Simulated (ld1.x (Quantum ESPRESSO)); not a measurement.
# A PAW potential for tungsten, from input to tests

Task: generate the file, and judge it by its errors in other configurations, its logarithmic derivatives, its ghosts and its cutoff.

The numbers are computed with ld1.x (Quantum ESPRESSO) 7.5 (PBE, scalar-relativistic, spin-unpolarised reference atom).

## (1) Starting point

The settings as typed:

```json
{
 "element": "tungsten (W, Z = 74)",
 "type": "PAW",
 "frozen core": "[Kr] 4d10 4f14",
 "valence charge": "14",
 "reference configuration": "5s2 5p6 5d4 6s2 6p0",
 "partial waves": "5s (bound): rcut 1.45, rcutus 1.90 bohr; 6s (bound): rcut 1.45, rcutus 1.90 bohr; 5p (bound): rcut 1.80, rcutus 2.05 bohr; 6p (bound, empty): rcut 1.80, rcutus 2.05 bohr; 5d (bound): rcut 2.70, rcutus 4.24 bohr; 5d channel at 1.5 Ry: rcut 2.70, rcutus 4.24 bohr",
 "local potential": "all-electron potential smoothed inside 2.65 bohr (lloc = -1)",
 "core correction": "Bessel-smoothed model core, default radius (core density twice the valence density)",
 "augmentation charge": "BG, radius 1.40 bohr"
}
```

The outer shells as boxes (Hund's rule for the drawing; the calculation is spin-unpolarised):

```
[Kr] core
4d [↑↓][↑↓][↑↓][↑↓][↑↓]
4f [↑↓][↑↓][↑↓][↑↓][↑↓][↑↓][↑↓]
5s [↑↓]
5p [↑↓][↑↓][↑↓]
5d [↑ ][↑ ][↑ ][↑ ][  ]
6s [↑↓]
6p [  ][  ][  ]
```

The nodes and maxima of the atom's own shells, from an earlier all-electron run, set the scale for the radii.

All-electron outer shells of the reference configuration (PBE, scalar-relativistic, ld1.x):

```json
{"shell": "4d", "level (eV)": "-238.43", "outermost node (bohr)": "0.22", "outermost maximum (bohr)": "0.45"}
{"shell": "5s", "level (eV)": "-79.07", "outermost node (bohr)": "0.53", "outermost maximum (bohr)": "0.96"}
{"shell": "5p", "level (eV)": "-43.20", "outermost node (bohr)": "0.57", "outermost maximum (bohr)": "1.09"}
{"shell": "4f", "level (eV)": "-33.21", "outermost node (bohr)": "–", "outermost maximum (bohr)": "0.43"}
{"shell": "6s", "level (eV)": "-5.71", "outermost node (bohr)": "1.28", "outermost maximum (bohr)": "2.67"}
{"shell": "5d", "level (eV)": "-4.48", "outermost node (bohr)": "0.63", "outermost maximum (bohr)": "1.49"}
{"shell": "6p", "level (eV)": "-1.36", "outermost node (bohr)": "1.54", "outermost maximum (bohr)": "3.75"}
```

## (2) The generation run

Input file W.in:

```
 &input
   title='W', zed=74., rel=1, dft='PBE', iswitch=3,
   config='[Xe] 4f14 5d4 6s2 6p0',
   nld=3, rlderiv=4.60, eminld=-8.0, emaxld=5.0, deld=0.04
 /
 &inputp
   pseudotype=3, lpaw=.true., tm=.true., lloc=-1, rcloc=2.65,
   nlcc=.true., new_core_ps=.true.,
   which_augfun='BG', rmatch_augfun=1.40,
   file_pseudopw='W.UPF', file_wfcaegen='ae.wfc', file_wfcncgen='nc.wfc', file_beta='beta', file_chi='chi', file_wfcusgen='us.wfc'
 /
6
5S  1  0   2.00   0.00  1.45  1.90  0.0
6S  2  0   2.00   0.00  1.45  1.90  0.0
5P  2  1   6.00   0.00  1.80  2.05  0.0
6P  3  1   0.00   0.00  1.80  2.05  0.0
5D  3  2   4.00   0.00  2.70  4.24  0.0
5D  3  2   0.00   1.50  2.70  4.24  0.0
 &test
   configts(1)='5s2 5p6 5d4 6s2 6p0'
 /
```

On the command line:

```console
$ ld1.x < W.in > W.out
```

The output, W.out (without the banner and most projector matrices):

```text
     Program LD1 v.7.5
     --------------------------- All-electron run ----------------------------

     W
     scalar relativistic calculation

     atomic number is 74.00
     dft =PBE   lsd =0 sic =0 latt =0  beta=0.20 tr2=1.0E-14
     Exchange-correlation= PBE
                           (   1   4   3   4   0   0   0)
     mesh =1273 r(mesh) =  99.08072 a.u. xmin = -7.00 dx = 0.01250
     1 Ry =  13.60569312 eV, c = 137.03599908

     n l     nl                  e(Ry)          e(Ha)          e(eV)
     1 0     1S 1( 2.00)     -5108.0325     -2554.0163    -69498.3227
     2 0     2S 1( 2.00)      -881.6250      -440.8125    -11995.1197
     2 1     2P 1( 6.00)      -770.9375      -385.4687    -10489.1389
     3 0     3S 1( 2.00)      -203.0444      -101.5222     -2762.5605
     3 1     3P 1( 6.00)      -170.2715       -85.1358     -2316.6624
     4 0     4S 1( 2.00)       -41.8880       -20.9440      -569.9155
     4 1     4P 1( 6.00)       -31.1402       -15.5701      -423.6836
     3 2     3D 1(10.00)      -132.6048       -66.3024     -1804.1802
     5 0     5S 1( 2.00)        -5.8117        -2.9059       -79.0726
     5 1     5P 1( 6.00)        -3.1753        -1.5876       -43.2016
     4 2     4D 1(10.00)       -17.5243        -8.7621      -238.4301
     4 3     4F 1(14.00)        -2.4407        -1.2203       -33.2069
     5 2     5D 1( 4.00)        -0.3293        -0.1646        -4.4800
     6 0     6S 1( 2.00)        -0.4199        -0.2099        -5.7127
     6 1     6P 1( 0.00)        -0.1001        -0.0500        -1.3613

     final scf error:  6.9E-15 reached in  30 iterations

     Etot =  -32285.036163 Ry,  -16142.518081 Ha, -439260.294494 eV

     Ekin =   35580.599384 Ry,   17790.299692 Ha,  484098.716355 eV
     Encl =  -79832.739882 Ry,  -39916.369941 Ha,-1086179.759999 eV
     Eh   =   12612.479938 Ry,    6306.239969 Ha,  171601.531560 eV
     Exc  =    -645.375604 Ry,    -322.687802 Ha,   -8780.782411 eV

     normalization and overlap integrals

     s(1S/1S) =  1.000000  <r> =   0.0183  <r2> =    0.0005  r(max) =   0.0115
     s(2S/2S) =  1.000000  <r> =   0.0776  <r2> =    0.0071  r(max) =   0.0653
     s(2P/2P) =  1.000000  <r> =   0.0694  <r2> =    0.0059  r(max) =   0.0541
     s(3S/3S) =  1.000000  <r> =   0.2010  <r2> =    0.0462  r(max) =   0.1842
     s(3P/3P) =  1.000000  <r> =   0.2013  <r2> =    0.0470  r(max) =   0.1842
     s(4S/4S) =  1.000000  <r> =   0.4495  <r2> =    0.2281  r(max) =   0.4204
     s(4P/4P) =  1.000000  <r> =   0.4780  <r2> =    0.2599  r(max) =   0.4419
     s(3D/3D) =  1.000000  <r> =   0.1824  <r2> =    0.0390  r(max) =   0.1490
     s(5S/5S) =  1.000000  <r> =   1.0670  <r2> =    1.2795  r(max) =   0.9593
     s(5P/5P) =  1.000000  <r> =   1.2493  <r2> =    1.7716  r(max) =   1.0870
     s(4D/4D) =  1.000000  <r> =   0.5113  <r2> =    0.3030  r(max) =   0.4531
     s(4F/4F) =  1.000000  <r> =   0.6078  <r2> =    0.4644  r(max) =   0.4310
     s(5D/5D) =  1.000000  <r> =   2.0741  <r2> =    5.2814  r(max) =   1.4858
     s(6S/6S) =  1.000000  <r> =   3.1762  <r2> =   11.5366  r(max) =   2.6736
     s(6P/6P) =  1.000000  <r> =   4.8422  <r2> =   27.6044  r(max) =   3.7469

     ------------------------ End of All-electron run ------------------------

     --------------------- Generating PAW atomic setup --------------------

      Generating local potential from pseudized AE potential:
      Matching radius rcloc =   2.6500

      Local pseudo, rcloc= 2.640 Estimated cut-off energy=     3.54 Ry

      Computing core charge for nlcc:

       r > 0.85 : true rho core
      Core charge pseudized with two Bessel functions
      Integrated core pseudo-charge :  28.97
      Wfc-us  5S rcutus= 1.908  Estimated cut-off energy=    15.64 Ry
      Wfc-us  6S rcutus= 1.908  Estimated cut-off energy=    31.80 Ry
      Wfc-us  5P rcutus= 2.056  Estimated cut-off energy=    20.39 Ry
      Wfc-us  6P rcutus= 2.056  Estimated cut-off energy=    37.88 Ry
      Wfc-us  5D rcutus= 4.246  Estimated cut-off energy=     6.72 Ry
      Wfc-us  5D rcutus= 4.246  Estimated cut-off energy=     8.12 Ry

     Required augmentation: BG   radius:    1.400000
     Message from routine us2paw:
     WARNING: using Bloechl style augmentation functions is not a good idea, as analytical overlap are not implemented in pwscf: use BESSEL or GAUSS instead.
     Message from routine us2paw:
     WARNING: using Bloechl style augmentation functions is not a good idea, as analytical overlap are not implemented in pwscf: use BESSEL or GAUSS instead.
     Message from routine us2paw:
     WARNING: using Bloechl style augmentation functions is not a good idea, as analytical overlap are not implemented in pwscf: use BESSEL or GAUSS instead.
     Message from routine us2paw:
     WARNING: using Bloechl style augmentation functions is not a good idea, as analytical overlap are not implemented in pwscf: use BESSEL or GAUSS instead.
     [... 1 repeated line left out ...]
     WARNING: using Bloechl style augmentation functions is not a good idea, as analytical overlap are not implemented in pwscf: use BESSEL or GAUSS instead.
     [... 1 repeated line left out ...]
     WARNING: using Bloechl style augmentation functions is not a good idea, as analytical overlap are not implemented in pwscf: use BESSEL or GAUSS instead.
     [... 1 repeated line left out ...]
     WARNING: using Bloechl style augmentation functions is not a good idea, as analytical overlap are not implemented in pwscf: use BESSEL or GAUSS instead.
     [... 1 repeated line left out ...]
     WARNING: using Bloechl style augmentation functions is not a good idea, as analytical overlap are not implemented in pwscf: use BESSEL or GAUSS instead.
     [... 1 repeated line left out ...]
     WARNING: using Bloechl style augmentation functions is not a good idea, as analytical overlap are not implemented in pwscf: use BESSEL or GAUSS instead.
     [... 1 repeated line left out ...]
     WARNING: using Bloechl style augmentation functions is not a good idea, as analytical overlap are not implemented in pwscf: use BESSEL or GAUSS instead.
     [... 1 repeated line left out ...]
     WARNING: using Bloechl style augmentation functions is not a good idea, as analytical overlap are not implemented in pwscf: use BESSEL or GAUSS instead.
     [... 1 repeated line left out ...]
     WARNING: using Bloechl style augmentation functions is not a good idea, as analytical overlap are not implemented in pwscf: use BESSEL or GAUSS instead.
     [... 1 repeated line left out ...]
     WARNING: using Bloechl style augmentation functions is not a good idea, as analytical overlap are not implemented in pwscf: use BESSEL or GAUSS instead.
     [... 1 repeated line left out ...]
     WARNING: using Bloechl style augmentation functions is not a good idea, as analytical overlap are not implemented in pwscf: use BESSEL or GAUSS instead.
     [... 1 repeated line left out ...]
     WARNING: using Bloechl style augmentation functions is not a good idea, as analytical overlap are not implemented in pwscf: use BESSEL or GAUSS instead.
     [... 1 repeated line left out ...]
     WARNING: using Bloechl style augmentation functions is not a good idea, as analytical overlap are not implemented in pwscf: use BESSEL or GAUSS instead.
     [... 1 repeated line left out ...]
     WARNING: using Bloechl style augmentation functions is not a good idea, as analytical overlap are not implemented in pwscf: use BESSEL or GAUSS instead.
     [... 1 repeated line left out ...]
     WARNING: using Bloechl style augmentation functions is not a good idea, as analytical overlap are not implemented in pwscf: use BESSEL or GAUSS instead.
     [... 1 repeated line left out ...]
     WARNING: using Bloechl style augmentation functions is not a good idea, as analytical overlap are not implemented in pwscf: use BESSEL or GAUSS instead.
     [... 1 repeated line left out ...]
     WARNING: using Bloechl style augmentation functions is not a good idea, as analytical overlap are not implemented in pwscf: use BESSEL or GAUSS instead.
     [... 1 repeated line left out ...]
     WARNING: using Bloechl style augmentation functions is not a good idea, as analytical overlap are not implemented in pwscf: use BESSEL or GAUSS instead.
     [... 1 repeated line left out ...]
     WARNING: using Bloechl style augmentation functions is not a good idea, as analytical overlap are not implemented in pwscf: use BESSEL or GAUSS instead.
     [... 1 repeated line left out ...]
     WARNING: using Bloechl style augmentation functions is not a good idea, as analytical overlap are not implemented in pwscf: use BESSEL or GAUSS instead.
     [... 1 repeated line left out ...]
     WARNING: using Bloechl style augmentation functions is not a good idea, as analytical overlap are not implemented in pwscf: use BESSEL or GAUSS instead.
     [... 1 repeated line left out ...]
     WARNING: using Bloechl style augmentation functions is not a good idea, as analytical overlap are not implemented in pwscf: use BESSEL or GAUSS instead.
     Gaussians generated with zeta:    15.433673

     Estimated PAW energy = -759.419810 Ryd

     The PAW screened D coefficients
    -2.82697     0.15554     0.00000     0.00000     0.00000     0.00000
     0.15554    -0.37165     0.00000     0.00000     0.00000     0.00000
     0.00000     0.00000    -2.96590    -0.55461     0.00000     0.00000
     0.00000     0.00000    -0.55461    -0.56374     0.00000     0.00000
     0.00000     0.00000     0.00000     0.00000    -0.38575     0.08811
     0.00000     0.00000     0.00000     0.00000     0.08811     0.19208

     The PAW descreened D coefficients (US)
    -3.12494    -3.90910     0.00000     0.00000     0.00000     0.00000
    -3.90910    -3.56621     0.00000     0.00000     0.00000     0.00000
     0.00000     0.00000     1.64322    -2.25351     0.00000     0.00000
     0.00000     0.00000    -2.25351    -2.08686     0.00000     0.00000
     0.00000     0.00000     0.00000     0.00000    14.42658     4.26378
     0.00000     0.00000     0.00000     0.00000     4.26378    -0.30907

     ------------------- End of pseudopotential generation -------------------

     [... the all-electron block is printed once more ...]


     Computing logarithmic derivative in   4.60528
     Computing logarithmic derivative in   4.60528
     Computing the partial wave expansion
     R is outside the sphere for l=    0 j= 0.00
     R is outside the sphere for l=    0 j= 0.00
     R is outside the sphere for l=    1 j= 0.00
     R is outside the sphere for l=    1 j= 0.00
     R is outside the sphere for l=    2 j= 0.00
     R is outside the sphere for l=    2 j= 0.00

     ---------------------- Testing the pseudopotential ----------------------

     W
     scalar relativistic calculation

     atomic number is 74.00   valence charge is 14.00
     dft = SLA  PW   PBX  PBC   lsd =0 sic =0 latt =0  beta=0.20 tr2=1.0E-14
     mesh =1273 r(mesh) =  99.08072 xmin = -7.00 dx = 0.01250

     n l     nl             e AE (Ry)        e PS (Ry)    De AE-PS (Ry)
     1 0     5S   1( 2.00)       -5.81173       -5.81162       -0.00012
     2 1     5P   1( 6.00)       -3.17526       -3.17520       -0.00006
     3 2     5D   1( 4.00)       -0.32927       -0.32937        0.00009
     2 0     6S   1( 2.00)       -0.41988       -0.41981       -0.00007
     3 1     6P   1( 0.00)       -0.10005       -0.10002       -0.00003

     eps = 2.3E-15  iter = 14

     Etot =  -32285.036163 Ry,  -16142.518081 Ha, -439260.294494 eV
     Etotps =  -759.419812 Ry,    -379.709906 Ha,  -10332.432909 eV

     Ekin =     256.253747 Ry,     128.126874 Ha,    3486.509845 eV
     Encl =    -477.758982 Ry,    -238.879491 Ha,   -6500.242096 eV
     Ehrt =     107.460855 Ry,      53.730428 Ha,    1462.079419 eV
     Ecxc =    -645.375432 Ry,    -322.687716 Ha,   -8780.780077 eV
     (Ecc =    -108.477681 Ry,     -54.238841 Ha,   -1475.914045 eV)

     ---------------------- End of pseudopotential test ----------------------
```

It took 1.4 s on 1 thread of Neoverse-V2, shared host. (Generation and the later configuration tests together.)

Partial waves on a coarse radial grid (AE all-electron, PS pseudo):

| r (bohr) | 5d AE | 5d PS | 6s AE | 6s PS |
| --- | --- | --- | --- | --- |
| 0.212 | -0.0023 | 0.0007 | 0.0322 | 0.4199 |
| 0.424 | -0.3144 | 0.0055 | -0.1406 | 0.6975 |
| 0.636 | 0.0068 | 0.0177 | 0.1783 | 0.7549 |
| 0.848 | 0.3687 | 0.0396 | 0.2993 | 0.6069 |
| 1.060 | 0.6004 | 0.0718 | 0.2000 | 0.3388 |
| 1.272 | 0.7114 | 0.1132 | 0.0080 | 0.0526 |
| 1.484 | 0.7415 | 0.1614 | -0.1903 | -0.1845 |
| 1.696 | 0.7247 | 0.2124 | -0.3565 | -0.3572 |
| 1.908 | 0.6835 | 0.2619 | -0.4802 | -0.4802 |
| 2.120 | 0.6312 | 0.3053 | -0.5630 | -0.5630 |
| 2.332 | 0.5756 | 0.3391 | -0.6118 | -0.6118 |
| 2.544 | 0.5206 | 0.3604 | -0.6334 | -0.6334 |
| 2.756 | 0.4681 | 0.3682 | -0.6342 | -0.6342 |
| 2.968 | 0.4191 | 0.3629 | -0.6198 | -0.6198 |
| 3.180 | 0.3740 | 0.3465 | -0.5947 | -0.5947 |
| 3.392 | 0.3328 | 0.3218 | -0.5624 | -0.5624 |
| 3.604 | 0.2955 | 0.2923 | -0.5258 | -0.5258 |
| 3.816 | 0.2620 | 0.2615 | -0.4869 | -0.4869 |
| 4.028 | 0.2319 | 0.2319 | -0.4475 | -0.4475 |
| 4.240 | 0.2051 | 0.2051 | -0.4087 | -0.4087 |
| 4.452 | 0.1812 | 0.1812 | -0.3714 | -0.3714 |
| 4.664 | 0.1601 | 0.1601 | -0.3360 | -0.3360 |
| 4.876 | 0.1414 | 0.1414 | -0.3029 | -0.3029 |
| 5.088 | 0.1249 | 0.1249 | -0.2724 | -0.2724 |
| 5.300 | 0.1103 | 0.1103 | -0.2442 | -0.2442 |
| 5.512 | 0.0974 | 0.0974 | -0.2185 | -0.2185 |

(Continued in part 2 of 2.)
